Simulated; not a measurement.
# KAlO3: what a guessed cell relaxes into, part 2 of 2

Where does this trial cell of KAlO3 go when cell and atoms are let free?

DFT PBE, scalar-relativistic, plane waves, PAW. The steps go on from the part before.

**4. Relaxation on the finer mesh**

The end of the coarse run is made exact in the group found at a tolerance of 0.06 Å and reduced to its primitive cell.

Contents of input.yaml:

```yaml
crystal:
  lattice:
    - [2.1120615097, 1.2193992812, 5.0141833587]
    - [-2.1120615097, 1.2193992812, 5.0141833587]
    - [0.0, -2.4387985623, 5.0141833587]
  atoms:
    - { symbol: K, position: [0.5, 0.5, 0.5] }
    - { symbol: Al, position: [0.0, 0.0, 0.0] }
    - { symbol: O, position: [0.5, 0.5, 0.0] }
    - { symbol: O, position: [0.0, 0.5, 0.5] }
    - { symbol: O, position: [0.5, 0.0, 0.5] }
basis:
  ecutwfc: 420
kpoints:
  mp_grid: { grid: [12, 12, 12] }
hamiltonian:
  xc: pbe
scf:
  occupations: { method: gaussian, width: 0.02 }
output:
  forces: true
  stress: true
  eigenvalues: true
relax:
  adjacent_minimum: "off"
  f_tol: 0.01
  max_steps: 80
  cell: { stress_tol: 0.05 }
```

On the command line:

```sh
dft run input.yaml --threads 1 --pin off --max-ram 2560MiB --backend cpu --events-out ev --progress --plain --runs-dir out
```

What it wrote (excerpt; [...] marks lines left out):

```text
Warning: RAYON_NUM_THREADS=1 ignored (pool sized by the plan → 1); use --threads N
[...]
Pseudopotentials: kind: paw
Pseudopotential: K, paw, valence charge 9, recommended cutoff 420 eV (normal), K.paw
Pseudopotential: Al, paw, valence charge 3, recommended cutoff 420 eV (normal), Al.paw
Pseudopotential: O, paw, valence charge 6, recommended cutoff 420 eV (normal), O.paw
Functional definition: PBE
[...]
Crystal: 5 atoms, lattice volume = 77.483 Å³
Basis set: ecut = 420 eV, 1517 PW (Γ), exchange–correlation on 80×80×80 points (8 copies of the dense FFT grid, shifted against one another)
Bands: 20, of which v1, the nominal top of the filled ones, is band 15 counted from 1 (14 counted from 0)
Symmetry: 12 space group operations
Space group: R-3m (ITA 166), of the structure as read, at distance tolerance 4.3e-5 Å
k-points: 189 of 1728
[...]
  P = ⅓ Tr σ = 0.0031 GPa (0.031 kbar)
--- Band table (eV; the first three rows and the last of 189) ---
  k-point 0: bands = ["-24.7498", "-14.6271", "-10.8394", "-10.8394", "-8.3123", "-8.3123", "-8.2154", "-1.1693", "-0.8119", "-0.8119", "0.8479", "3.9631", "3.9631", "4.0067", "5.5142", "7.0254", "7.0254", "8.9051", "9.4191", "10.9362"]
[...]
--- Relaxed structure (2 steps of the walk, 2 accepted, 1 SCFs on fresh bases) ---
  F+E_penalty+E_count = -3772.57927075 eV   max|allowed force component| = 1.599e-29 eV/Å   (the final SCF, on the basis selected at the relaxed cell)
  cell:  # Å, volume = 77.6130 Å³
    - [2.112327493785438, 1.2195528471703607, 5.021362204576317]
    - [-2.112327493785438, 1.2195528471703607, 5.021362204576317]
    - [3.3875120317706386e-34, -2.43910569429065, 5.021362204588477]
  atoms:
    - { symbol: K, position: [0.5, 0.5, 0.5000000000000001] }
    - { symbol: Al, position: [-3.0239183064448365e-35, -1.8460835227139022e-35, -2.1717661161315084e-35] }
    - { symbol: O, position: [0.5, 0.5, 0.0] }
    - { symbol: O, position: [0.0, 0.5, 0.5] }
    - { symbol: O, position: [0.5, 0.0, 0.5] }
```

It took 49 s on 1 thread of Intel Xeon Platinum 8259CL at 2.50GHz (Skylake/Cascade Lake), shared host; peak memory 0.61 GiB.

The steps of the relaxation:

| step | energy from step 1 (eV/cell) | largest force component (eV/Å) | pressure (GPa) | volume (Å³) |
| --- | --- | --- | --- | --- |
| 1 | 0.0000 | 0.0000 | 0.08 | 77.48 |
| 2 | 0.0004 | 0.0000 | -0.01 | 77.61 |
| 3 | 0.0000 | 0.0000 | 0.00 | 77.61 |

Step 1 is the start. Step 3 repeats the geometry before it on a plane-wave basis chosen anew for that cell, so its energy need not be comparable with the rows above.

Lengths and angles in the start's conventional setting:

|  | before | after | change |
| --- | --- | --- | --- |
| a (Å) | 4.224 | 4.225 | 0.0 % |
| b (Å) | 4.224 | 4.225 | 0.0 % |
| c (Å) | 15.043 | 15.064 | +0.1 % |
| volume (Å³/atom) | 15.50 | 15.52 | +0.2 % |
| shortest distance (Å) | 2.112 | 2.112 | 0.0 % |
| space group (0.01 Å) | R-3m | R-3m | same |

The run keeps the 12 symmetry operations of the start, so it could not have lowered the symmetry.

**5. Outcome**

This closing draws on all 2 parts. Changes of volume or cell count from the first structure of part 1.

| quantity | value |
| --- | --- |
| symmetry at the end (tolerance 0.02 Å) | space group R-3m (No. 166) |
| conventional cell | a = 4.225 Å, b = 4.225 Å, c = 15.064 Å, α = 90.00°, β = 90.00°, γ = 120.00° |
| volume | 15.52 Å³/atom |
| energy over the elements (uncorrected; H, N, O, F and Cl as molecules) | -0.48 eV/atom |
| gap on the mesh | 0.32 eV |

**Reading.** The space group R-3m (No. 166) is kept, and the volume per atom shrinks by 0.8 % from the first guess. It lies below the elements, which doesn't yet make it stable: competing phases were not computed in this session. No finished test with a distortion of lower symmetry is shown, so the end may be a saddle point.
